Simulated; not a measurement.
# Ta12N8O8 defect cell: relaxing cell and atoms

The task, for Ta12N8O8 defect cell: one run (relaxing cell and atoms).

Method: DFT PBE, scalar-relativistic, plane waves, PAW.

## (1) Starting point

It takes space group P1 (No. 1, triclinic). Conventional cell: a = 7.621 Å, b = 7.621 Å, c = 7.621 Å, α = 109.47°, β = 109.47°, γ = 109.47°. Ta (site symmetry 1) is surrounded by 3 N at 2.20 Å and 3 O at 2.20 Å. Ta (site symmetry 1) is surrounded by 5 N at 2.20 Å and 1 O at 2.20 Å. Ta (site symmetry 1) has 1 N at 2.20 Å and 5 O at 2.20 Å as nearest neighbours. Only part of the 28 independent sites is listed.

Coordinates:

```xyz
28
Lattice="-4.4000 4.4000 4.4000 4.4000 -4.4000 4.4000 4.4000 4.4000 -4.4000" Properties=species:S:1:pos:R:3 pbc="T T T"
Ta    4.4000    2.2000   -2.2000
Ta    4.4000   -2.2000    2.2000
Ta    0.0000    0.0000    0.0000
Ta    2.2000    2.2000    0.0000
Ta    2.2000    0.0000    2.2000
Ta    4.4000    2.2000    2.2000
Ta    2.2000   -2.2000    4.4000
Ta    0.0000    4.4000    0.0000
Ta    0.0000    2.2000    2.2000
Ta    2.2000    4.4000    2.2000
Ta    0.0000    0.0000    4.4000
Ta   -2.2000    4.4000    2.2000
N     2.2000    4.4000    0.0000
N     2.2000    2.2000    2.2000
N     0.0000    0.0000    6.6000
N     2.2000    0.0000    0.0000
N     2.2000   -2.2000    2.2000
N     6.6000    0.0000    0.0000
N     2.2000    2.2000   -2.2000
N     4.4000    2.2000    0.0000
O     2.2000    0.0000    4.4000
O    -2.2000    2.2000    2.2000
O     0.0000    2.2000    4.4000
O     0.0000    6.6000    0.0000
O     0.0000    4.4000    2.2000
O     0.0000    2.2000    0.0000
O     0.0000    0.0000    2.2000
O     4.4000    0.0000    2.2000
```

## (2) Relaxing cell and atoms: Ta12N8O8 defect cell, no spin

The input, input.yaml:

```yaml
crystal:
  lattice:
    - [-4.4, 4.4, 4.4]
    - [4.4, -4.4, 4.4]
    - [4.4, 4.4, -4.4]
  atoms:
    - { symbol: Ta, position: [0.0, 0.25, 0.75] }
    - { symbol: Ta, position: [0.0, 0.75, 0.25] }
    - { symbol: Ta, position: [0.0, 0.0, 0.0] }
    - { symbol: Ta, position: [0.25, 0.25, 0.5] }
    - { symbol: Ta, position: [0.25, 0.5, 0.25] }
    - { symbol: Ta, position: [0.5, 0.75, 0.75] }
    - { symbol: Ta, position: [0.25, 0.75, 0.0] }
    - { symbol: Ta, position: [0.5, 0.0, 0.5] }
    - { symbol: Ta, position: [0.5, 0.25, 0.25] }
    - { symbol: Ta, position: [0.75, 0.5, 0.75] }
    - { symbol: Ta, position: [0.5, 0.5, 0.0] }
    - { symbol: Ta, position: [0.75, 0.0, 0.25] }
    - { symbol: "N", position: [0.5, 0.25, 0.75] }
    - { symbol: "N", position: [0.5, 0.5, 0.5] }
    - { symbol: "N", position: [0.75, 0.75, 0.0] }
    - { symbol: "N", position: [0.0, 0.25, 0.25] }
    - { symbol: "N", position: [0.0, 0.5, 0.0] }
    - { symbol: "N", position: [0.0, 0.75, 0.75] }
    - { symbol: "N", position: [0.0, 0.0, 0.5] }
    - { symbol: "N", position: [0.25, 0.5, 0.75] }
    - { symbol: O, position: [0.5, 0.75, 0.25] }
    - { symbol: O, position: [0.5, 0.0, 0.0] }
    - { symbol: O, position: [0.75, 0.5, 0.25] }
    - { symbol: O, position: [0.75, 0.0, 0.75] }
    - { symbol: O, position: [0.75, 0.25, 0.5] }
    - { symbol: O, position: [0.25, 0.0, 0.25] }
    - { symbol: O, position: [0.25, 0.25, 0.0] }
    - { symbol: O, position: [0.25, 0.75, 0.5] }
scf:
  occupations: { method: gaussian, width: 0.1 }
output:
  forces: true
  stress: false
  eigenvalues: true
  write_density: true
  write_potential: true
  elf: true
  volumetric_format: npy
hamiltonian:
  xc: pbe
relax:
  f_tol: 0.01
  max_steps: 60
  cell: { stress_tol: 0.05 }
kpoints:
  mp_grid: { grid: [6, 6, 6] }
```

Run with:

```sh
$ dft run input.yaml --threads 8 --pin off --max-ram 14336MiB --backend cpu --events-out ev --progress --plain --runs-dir out
```

What it wrote:

```text
Warning: RAYON_NUM_THREADS=8 ignored (pool sized by the plan → 8); use --threads N
Engine: dft, aarch64-unknown-linux-gnu
Pseudopotentials: kind: paw
Pseudopotential: Ta, paw, valence charge 13, recommended cutoff 420 eV (normal), Ta.paw
Pseudopotential: N, paw, valence charge 5, recommended cutoff 420 eV (normal), N.paw
Pseudopotential: O, paw, valence charge 6, recommended cutoff 420 eV (normal), O.paw
Functional definition: PBE
  parameter kappa = 0.804
  parameter beta = 0.06672455060314922
  exchange = pbe_x(kappa = kappa, mu = beta*pi^2/3)
  correlation = pbe_c(beta = beta)
Crystal: 28 atoms, lattice volume = 340.736 Å³
Basis set: ecut = 420 eV, 6699 PW (Γ), exchange–correlation on 108×108×108 points (8 copies of the dense FFT grid, shifted against one another)
Bands: 150, of which v1, the nominal top of the filled ones, is band 122 counted from 1 (121 counted from 0)
Symmetry: 1 space group operations
Space group: P1 (ITA 1), of the structure as read, at distance tolerance 7.0e-5 Å
k-points: 112 of 216 (time reversal used)
Non-local potential: Ta, projectors of the file, l = 0: 3, l = 1: 2, l = 2: 2, l = 3: 1
Non-local potential: N, projectors of the file, l = 0: 2, l = 1: 2, l = 2: 1
Non-local potential: O, projectors of the file, l = 0: 2, l = 1: 2, l = 2: 1
PAW form: soft (Blöchl's): semilocal exchange-correlation on the pseudo side does not see the compensation charge
PAW one-centre angular grid: Ta, 590 points (default); XC on 64 Gauss nodes
PAW one-centre angular grid: N, 110 points (default); XC on 64 Gauss nodes
PAW one-centre angular grid: O, 110 points (default); XC on 64 Gauss nodes
Initial density: superposition of atomic densities (neutral atoms: chi_scale 0, normalization atom), corrected by the library's trained network
Initial wavefunctions: pseudopotential atomic-orbital guess
Functional: x = pbe(κ = 0.804, μ = 0.2195149727645171), c = pbe(β = 0.06672455060314922)
SCF iter   1: F=—  HF=-126813.783005 eV  |F-HF|=—  |Δ(HF+E_count)|=         —  Δρ=8.52e-3  dr2=4.46e-1  ethr=1.77e-3  ⟨swp⟩=6.1  Hψ=67434  notcnv=0
preconditioner: auto → LDOS  [metal: Δε(μ)=0.001 eV  Ē_g=9.727 eV  σ=0.100 eV  W_gap=0.01  n_scr=86 (ndim 8)  ℏωp=24.5 eV  f_vac=0.034  D(μ)=12.10/eV (n_scr^D=86)  β→1.0]
SCF iter   2: F=—  HF=-126813.732354 eV  |F-HF|=—  |Δ(HF+E_count)|=   5.07e-2  Δρ=2.79e-3  dr2=2.77e-2  ethr=1.83e-4  ⟨swp⟩=2.0  Hψ=25769  notcnv=0  defer=131
SCF iter   3: F=—  HF=-126813.728363 eV  |F-HF|=—  |Δ(HF+E_count)|=   3.99e-3  Δρ=1.01e-3  dr2=3.99e-3  ethr=1.13e-5  ⟨swp⟩=2.0  Hψ=22702  notcnv=0  defer=131
SCF iter   4: F=—  HF=-126813.727718 eV  |F-HF|=—  |Δ(HF+E_count)|=   6.45e-4  Δρ=2.34e-4  dr2=2.72e-4  ethr=1.63e-6  ⟨swp⟩=2.0  Hψ=22602  notcnv=0  defer=131
SCF iter   5: F=—  HF=-126813.727677 eV  |F-HF|=—  |Δ(HF+E_count)|=   4.15e-5  Δρ=6.22e-5  dr2=1.41e-5  ethr=1.11e-7  ⟨swp⟩=2.0  Hψ=22729  notcnv=0  defer=131
SCF iter   6: F=—  HF=-126813.727448 eV  |F-HF|=—  |Δ(HF+E_count)|=   2.29e-4  Δρ=1.60e-5  dr2=8.66e-7  ethr=5.77e-9  ⟨swp⟩=2.1  Hψ=24648  notcnv=0  defer=34
SCF iter   7: F=-126813.727448 eV  HF=-126813.727448 eV  |F-HF|=2.32e-8  |Δ(HF+E_count)|=   3.86e-8  Δρ=3.75e-6  dr2=4.80e-8  ethr=4.10e-11  ⟨swp⟩=19.1  Hψ=147900  notcnv=0
SCF 1 converged in 7 iterations: F = -126813.727448 eV  dr2 = 4.80e-8
relax step   1: F+E_penalty+E_count = -126813.72744791 eV  Δ(F+E_penalty+E_count) = +0.000e0 eV  max|allowed force component| = 2.746e0 eV/Å  Δτ_max = 0.0000 Å  P = -12.857 GPa  Ω = 340.736 Å³  (7 SCF iters, dr2 threshold 1.00e-7 eV, accepted)
[... from here on, the SCF cycles and remarks between the steps are left out, and one step in 2 is shown ...]
relax step   2: F+E_penalty+E_count = -126817.05215472 eV  Δ(F+E_penalty+E_count) = -3.325e0 eV  max|allowed force component| = 2.224e0 eV/Å  Δτ_max = 0.1987 Å  P = +6.761 GPa  Ω = 316.557 Å³  energy of the carried Pulay correction = +8.627e-2 eV  (7 SCF iters, dr2 threshold 2.80e-6 eV, accepted)
relax step   4: F+E_penalty+E_count = -126818.55103619 eV  Δ(F+E_penalty+E_count) = -3.659e-1 eV  max|allowed force component| = 1.391e0 eV/Å  Δτ_max = 0.1303 Å  P = -0.845 GPa  Ω = 328.189 Å³  energy of the carried Pulay correction = +4.399e-2 eV  (7 SCF iters, dr2 threshold 2.80e-6 eV, accepted)
relax step   6: F+E_penalty+E_count = -126819.06353380 eV  Δ(F+E_penalty+E_count) = -1.168e-1 eV  max|allowed force component| = 5.603e-1 eV/Å  Δτ_max = 0.0629 Å  P = -1.027 GPa  Ω = 330.004 Å³  energy of the carried Pulay correction = +3.752e-2 eV  (7 SCF iters, dr2 threshold 2.80e-6 eV, accepted)
relax step   8: F+E_penalty+E_count = -126819.14816098 eV  Δ(F+E_penalty+E_count) = -3.762e-2 eV  max|allowed force component| = 1.798e-1 eV/Å  Δτ_max = 0.0281 Å  P = +0.070 GPa  Ω = 329.113 Å³  energy of the carried Pulay correction = +4.069e-2 eV  (6 SCF iters, dr2 threshold 2.80e-6 eV, accepted)
relax step  10: F+E_penalty+E_count = -126819.15988780 eV  Δ(F+E_penalty+E_count) = -4.320e-3 eV  max|allowed force component| = 5.764e-2 eV/Å  Δτ_max = 0.0196 Å  P = -0.001 GPa  Ω = 329.272 Å³  energy of the carried Pulay correction = +4.012e-2 eV  (7 SCF iters, dr2 threshold 7.47e-7 eV, accepted)
relax step  12: F+E_penalty+E_count = -126819.16299424 eV  Δ(F+E_penalty+E_count) = -3.106e-3 eV  max|allowed force component| = 3.763e-2 eV/Å  Δτ_max = 0.0101 Å  P = +0.003 GPa  Ω = 329.173 Å³  energy of the carried Pulay correction = +4.048e-2 eV  (10 SCF iters, accepted)
relax step  14: F+E_penalty+E_count = -126819.16934965 eV  Δ(F+E_penalty+E_count) = -1.531e-3 eV  max|allowed force component| = 5.645e-2 eV/Å  Δτ_max = 0.0134 Å  P = -0.023 GPa  Ω = 328.994 Å³  energy of the carried Pulay correction = +4.111e-2 eV  (6 SCF iters, dr2 threshold 2.78e-7 eV, accepted)
relax step  16: F+E_penalty+E_count = -126819.17288789 eV  Δ(F+E_penalty+E_count) = -1.020e-3 eV  max|allowed force component| = 2.957e-2 eV/Å  Δτ_max = 0.0140 Å  P = -0.032 GPa  Ω = 329.032 Å³  energy of the carried Pulay correction = +4.098e-2 eV  (7 SCF iters, dr2 threshold 1.41e-7 eV, accepted)
relax step  18: F+E_penalty+E_count = -126819.17346431 eV  Δ(F+E_penalty+E_count) = -1.524e-4 eV  max|allowed force component| = 1.649e-2 eV/Å  Δτ_max = 0.0051 Å  P = +0.018 GPa  Ω = 329.071 Å³  energy of the carried Pulay correction = +4.084e-2 eV  (6 SCF iters, dr2 threshold 4.03e-8 eV, accepted)
relax step  20: F+E_penalty+E_count = -126819.17344123 eV  Δ(F+E_penalty+E_count) = -2.064e-5 eV  max|allowed force component| = 6.565e-3 eV/Å  Δτ_max = 0.0031 Å  P = +0.001 GPa  Ω = 329.122 Å³  energy of the carried Pulay correction = +4.066e-2 eV  (7 SCF iters, dr2 threshold 7.07e-9 eV, accepted)
relax step  22: F+E_penalty+E_count = -126819.14894909 eV  Δ(F+E_penalty+E_count) = -2.268e-3 eV  max|allowed force component| = 1.726e-2 eV/Å  Δτ_max = 0.0067 Å  P = +0.155 GPa  Ω = 328.586 Å³  energy of the carried Pulay correction = +1.854e-3 eV  (6 SCF iters, dr2 threshold 1.77e-7 eV, accepted)
relax step  24: F+E_penalty+E_count = -126819.14842435 eV  Δ(F+E_penalty+E_count) = +1.518e-5 eV  max|allowed force component| = 6.726e-3 eV/Å  Δτ_max = 0.0013 Å  P = -0.013 GPa  Ω = 328.795 Å³  energy of the carried Pulay correction = +1.137e-3 eV  (5 SCF iters, dr2 threshold 8.11e-9 eV, accepted)
relax step  25: F+E_penalty+E_count = -126819.14732141 eV  Δ(F+E_penalty+E_count) = +1.103e-3 eV  max|allowed force component| = 6.710e-3 eV/Å  Δτ_max = 0.0000 Å  P = -0.016 GPa  Ω = 328.795 Å³  stress off target by 3.29e-2 GPa  SCF on the basis re-selected at this cell (its energy is not comparable with the rows above)  (5 SCF iters)
[... 1 line left out ...]
SCF converged after 5 iterations
Free energy (F): -126819.147321 eV
Harris-Foulkes:  -126819.147321 eV  (|F-HF|=2.91e-11)
Internal energy: -126819.115229 eV  (E = F + TS)
E sigma→0 (E₀):  -126819.131275 eV
Entropy (-TS):   -0.032092 eV (-1.146 meV/atom)
Fermi energy:    16.689973 eV
--- Per-component energies (eV) ---
  E_band       = -1367.433051
  E_kinetic    = 6858.219139
  E_local      = -12446.293450  (includes V_loc(G=0)·N_el)
  E_nonlocal   = 926.450105
  E_hartree    = 4457.558214
  E_xc         = -3698.049521
  E_vxc        = -3820.767775  (∫ρ·V_xc dr)
  E_paw        = -103046.282725  (= ΣΔE_a)
  E_vpaw       = -1800.179326  (= ΣTr[D̂ρ^β])
  E_aug_tail   = 0.021916  (compensation charges beyond the density's cutoff)
  E_ewald      = -19870.738907
  E_smearing   = -0.032092  (= −TS)
  E_closure    = 0.000000  (closes the sum)
  Σ components = -126819.147321   (vs F -126819.147321, Δ=0.00e0)
--- Forces (eV/Å), atoms counted from 1 ---
  atom   1  Ta    -0.00160587    -0.00117373    -0.00173386
  atom   2  Ta    -0.00671040    -0.00120511     0.00167580
  atom   3  Ta    -0.00089697     0.00127679     0.00198223
  atom   4  Ta    -0.00264190    -0.00117786    -0.00274417
  atom   5  Ta     0.00261239     0.00151443     0.00298567
  atom   6  Ta    -0.00008144     0.00010637    -0.00091818
  atom   7  Ta     0.00233332     0.00168229     0.00002880
  atom   8  Ta    -0.00010374     0.00213678    -0.00163724
  atom   9  Ta    -0.00180050    -0.00431882    -0.00031459
  atom  10  Ta     0.00034774    -0.00463478    -0.00014195
  atom  11  Ta     0.00400619     0.00097670     0.00066078
  atom  12  Ta    -0.00079415    -0.00006589     0.00053599
  atom  13  N     -0.00312587     0.00014891     0.00085082
  atom  14  N     -0.00008201     0.00140716    -0.00016588
  atom  15  N      0.00244516    -0.00230865    -0.00152319
  atom  16  N     -0.00096535     0.00051920    -0.00232625
  atom  17  N      0.00304185     0.00019541     0.00203673
  atom  18  N      0.00016813     0.00308500    -0.00014357
  atom  19  N      0.00384664    -0.00206001     0.00222667
  atom  20  N     -0.00029364     0.00114165     0.00295992
  atom  21  O     -0.00202008    -0.00035841    -0.00064843
  atom  22  O     -0.00162397    -0.00086240     0.00107252
  atom  23  O      0.00035418     0.00036802    -0.00018827
  atom  24  O      0.00032061     0.00134725     0.00152244
  atom  25  O      0.00179708     0.00035516    -0.00148475
  atom  26  O     -0.00016704     0.00182175    -0.00060167
  atom  27  O      0.00028225     0.00075174    -0.00201686
  atom  28  O      0.00135783    -0.00066824    -0.00194922
  max |Σ_I F_I| component: 6.83e-7 eV/Å
--- Stress (GPa, compression-positive) ---
       -0.022160       0.003216      -0.001899
        0.003216      -0.017761       0.017962
       -0.001899       0.017962      -0.008338
  P = ⅓ Tr σ = -0.0161 GPa (-0.161 kbar)
--- Band table (eV; the first three rows and the last of 112) ---
[... 4 lines left out ...]
--- Relaxed structure (23 steps of the walk, 22 accepted, 2 SCFs on fresh bases) ---
  F+E_penalty+E_count = -126819.14732141 eV   max|allowed force component| = 6.710e-3 eV/Å   (the final SCF, on the basis selected at the relaxed cell)
  cell:  # Å, volume = 328.7948 Å³
    - [-4.328166499436917, 4.4689532671016545, 4.488394271194484]
    - [4.296490143086362, -4.279913356917192, 4.267678004659467]
    - [4.309811223740319, 4.261558081220595, -4.299354361010022]
  atoms:
    - { symbol: Ta, position: [0.022631920648511494, 0.2577437397652307, 0.7663165018684517] }
    - { symbol: Ta, position: [-0.03285834529249987, 0.7165975962392992, 0.2849031772327624] }
    - { symbol: Ta, position: [-0.0302765800633283, -0.0014072739265426188, -0.03245637668578755] }
    - { symbol: Ta, position: [0.2502706372705822, 0.26020492935336337, 0.5065830732259957] }
    - { symbol: Ta, position: [0.22767771218976543, 0.4676206217438962, 0.23484241432433967] }
    - { symbol: Ta, position: [0.5150723598252254, 0.7516377520723524, 0.7628797886911958] }
    - { symbol: Ta, position: [0.2258575604018916, 0.7240582603162067, -0.04168714212462821] }
    - { symbol: Ta, position: [0.5052340280489661, 0.036523160733977586, 0.5104241143105375] }
    - { symbol: Ta, position: [0.5131165950193578, 0.25637326917507985, 0.27553363035312023] }
    - { symbol: Ta, position: [0.744804102622799, 0.5034600046191924, 0.7465357538154662] }
    - { symbol: Ta, position: [0.4952358823175032, 0.4801813598747273, -0.02726470775629791] }
    - { symbol: Ta, position: [0.7809107738480884, 0.020086249057588212, 0.24325489492455893] }
    - { symbol: N, position: [0.5030437239317496, 0.2472218247450592, 0.756398034021072] }
    - { symbol: N, position: [0.5075823727095921, 0.5174775225597684, 0.4975965815188224] }
    - { symbol: N, position: [0.7722749538328882, 0.7464894723464925, 0.025890576286837705] }
    - { symbol: N, position: [-0.003168897859042282, 0.2544953982324268, 0.2469121690936359] }
    - { symbol: N, position: [0.008062640714269598, 0.5267868093963983, 0.01872028343143005] }
    - { symbol: N, position: [0.004320631448268133, 0.7549914687551136, 0.7779570624459067] }
    - { symbol: N, position: [0.006046927102928784, -0.0013627981771883457, 0.49503938237748435] }
    - { symbol: N, position: [0.24279438744930168, 0.5011279186164639, 0.7325712936146049] }
    - { symbol: O, position: [0.4825522975642729, 0.7623968312791678, 0.2416202670387215] }
    - { symbol: O, position: [0.49606838299402334, -0.003961358173239782, 0.015615171495109003] }
    - { symbol: O, position: [0.732268917540515, 0.4865699810366954, 0.2500085531896936] }
    - { symbol: O, position: [0.7349746123450893, 0.0002722768222872575, 0.728562493437162] }
    - { symbol: O, position: [0.7821827268965206, 0.2602741648486091, 0.5132928360335193] }
    - { symbol: O, position: [0.2274537439673389, -0.012874884984739224, 0.23148991178678566] }
    - { symbol: O, position: [0.2699335058138279, 0.23153327475547492, 0.0029162638598628794] }
    - { symbol: O, position: [0.2659324267115942, 0.7554824289168378, 0.4855439981896357] }
```

Wall time 1.7 h (8 threads of Arm Neoverse N1, shared host); peak memory 5.1 GiB.

Step by step:

| step | E - E(step 1) (eV/cell) | largest force component (eV/Å) | pressure (GPa) | volume (Å³) |
| --- | --- | --- | --- | --- |
| 1 | 0.0000 | 2.7463 | -12.86 | 340.74 |
| 2 | -3.3247 | 2.2239 | 6.76 | 316.56 |
| 3 | -4.4576 | 1.0997 | 4.11 | 320.34 |
| 4 | -4.8236 | 1.3908 | -0.85 | 328.19 |
| 5 | -5.2193 | 0.6611 | 0.11 | 330.01 |
| 6 | -5.3361 | 0.5603 | -1.03 | 330.00 |
| 7 | -5.3831 | 0.3793 | 0.03 | 329.02 |
| 8 | -5.4207 | 0.1798 | 0.07 | 329.11 |
| 9 | -5.4281 | 0.1093 | 0.06 | 329.18 |
| 10 | -5.4324 | 0.0576 | 0.00 | 329.27 |
| 11 | -5.4320 | 0.1126 | 0.12 | 329.00 |
| 12 | -5.4355 | 0.0376 | 0.00 | 329.17 |
| 13 | -5.4404 | 0.0668 | 0.04 | 328.91 |
| 14 | -5.4419 | 0.0565 | -0.02 | 328.99 |
| 15 | -5.4444 | 0.0475 | 0.01 | 328.94 |
| 16 | -5.4454 | 0.0296 | -0.03 | 329.03 |
| 17 | -5.4459 | 0.0254 | 0.01 | 329.04 |
| 18 | -5.4460 | 0.0165 | 0.02 | 329.07 |
| 19 | -5.4460 | 0.0106 | -0.01 | 329.11 |
| 20 | -5.4460 | 0.0066 | 0.00 | 329.12 |
| 21 | -5.4192 | 0.0066 | -0.17 | 329.12 |
| 22 | -5.4215 | 0.0173 | 0.15 | 328.59 |
| 23 | -5.4210 | 0.0114 | -0.01 | 328.78 |
| 24 | -5.4210 | 0.0067 | -0.01 | 328.79 |
| 25 | -5.4199 | 0.0067 | -0.02 | 328.79 |

Step 1 is the start. Steps 21, 25 each repeat the geometry before them on a plane-wave basis chosen anew, so the energy can jump there without any move. Step 11 was tried and not accepted.

|  | before | after | change |
| --- | --- | --- | --- |
| a (Å) | 7.621 | 7.671 | +0.7 % |
| b (Å) | 7.621 | 7.416 | -2.7 % |
| c (Å) | 7.621 | 7.431 | -2.5 % |
| α (°) | 109.47 | 109.14 | -0.3 % |
| β (°) | 109.47 | 109.37 | -0.1 % |
| γ (°) | 109.47 | 109.05 | -0.4 % |
| volume (Å³/atom) | 12.17 | 11.74 | -3.5 % |
| shortest distance (Å) | 2.200 | 1.902 | -13.6 % |
| space group (0.01 Å) | P1 | P1 | same |

Density in a lattice plane of the grid's cell (edges 7.42 and 7.43 Å, at 0.496 of the third edge), which holds Ta and N and O.

Values in e/Å³, 12 rows by 12 columns:
```
0.97 0.15 0.06 0.21 0.70 3.75 4.15 0.77 0.28 0.33 0.38 0.97
0.09 0.06 0.37 1.74 1.30 0.78 0.49 0.31 0.92 3.31 1.98 0.27
0.06 0.20 1.80 3.56 1.30 0.31 0.23 0.37 3.47 3.88 2.52 0.16
0.21 0.54 1.37 1.37 0.40 0.22 0.27 0.44 2.27 2.68 0.45 0.15
2.70 3.38 0.81 0.32 0.23 0.35 1.09 1.21 0.46 0.21 0.15 0.32
4.11 4.35 0.71 0.29 0.28 1.05 3.47 2.14 0.26 0.08 0.12 1.39
3.17 1.41 0.46 0.51 0.51 1.11 2.01 0.54 0.11 0.11 0.24 1.05
0.30 0.37 1.27 3.84 2.58 0.45 0.26 0.11 0.20 1.29 1.54 0.39
0.15 0.33 3.36 3.99 2.59 0.22 0.09 0.11 0.93 6.53 3.12 0.27
0.27 0.41 1.64 2.02 0.43 0.17 0.14 0.19 0.81 2.14 0.58 0.16
3.07 1.47 0.27 0.15 0.18 0.46 1.84 0.92 0.26 0.21 0.16 0.57
7.26 1.22 0.10 0.08 0.29 3.67 3.94 2.38 0.23 0.15 0.25 2.38
```
Columns run along the first of these edges and rows up along the second, over one cell in 12 and 12 even steps from the bottom left corner. Atoms in the plane (fractional): Ta at (0.75, 0.76), Ta at (0.04, 0.51), Ta at (0.26, 0.28), Ta at (0.48, 0.97), N at (0.25, 0.76), N at (0.52, 0.50), O at (0.76, 0.24), O at (1.00, 0.02).

ELF in the same plane.

Values, 12 rows by 12 columns:
```
0.81 0.35 0.05 0.43 0.29 0.62 0.69 0.36 0.35 0.21 0.13 0.70
0.13 0.06 0.70 0.84 0.67 0.22 0.24 0.32 0.37 0.71 0.57 0.14
0.06 0.47 0.82 0.16 0.73 0.34 0.35 0.22 0.70 0.16 0.72 0.11
0.14 0.30 0.72 0.74 0.41 0.21 0.33 0.17 0.57 0.72 0.22 0.11
0.76 0.65 0.21 0.33 0.23 0.38 0.75 0.76 0.30 0.12 0.10 0.16
0.22 0.56 0.33 0.52 0.33 0.74 0.11 0.78 0.49 0.06 0.07 0.57
0.72 0.56 0.54 0.30 0.16 0.72 0.80 0.74 0.11 0.14 0.19 0.37
0.19 0.55 0.53 0.66 0.60 0.26 0.47 0.13 0.29 0.81 0.81 0.22
0.19 0.22 0.71 0.20 0.72 0.16 0.10 0.13 0.77 0.49 0.76 0.31
0.31 0.18 0.50 0.66 0.22 0.13 0.10 0.13 0.70 0.79 0.59 0.10
0.76 0.79 0.18 0.09 0.12 0.23 0.65 0.36 0.14 0.24 0.10 0.59
0.39 0.83 0.14 0.06 0.16 0.75 0.17 0.69 0.18 0.20 0.26 0.77
```
Columns run along the first of these edges and rows up along the second, over one cell in 12 and 12 even steps from the bottom left corner. Atoms in the plane (fractional): Ta at (0.75, 0.76), Ta at (0.04, 0.51), Ta at (0.26, 0.28), Ta at (0.48, 0.97), N at (0.25, 0.76), N at (0.52, 0.50), O at (0.76, 0.24), O at (1.00, 0.02).

Both are smooth fields of the valence electrons: close to the nuclei they are not physical.

Maxima of ELF outside the ion cores: 0.87 beside N, off the lines to its neighbours, 0.7 Å from N; 0.85 beside O, off the lines to its neighbours, 0.6 Å from O; 0.85 on the N–Ta line, 0.7 Å from N.

## (3) Summary of results

```
step  energy (eV)  gap on the mesh (eV)   time
   2  -126819.131                  0.00  1.7 h
```

The runs treat Ta without spin-orbit coupling.
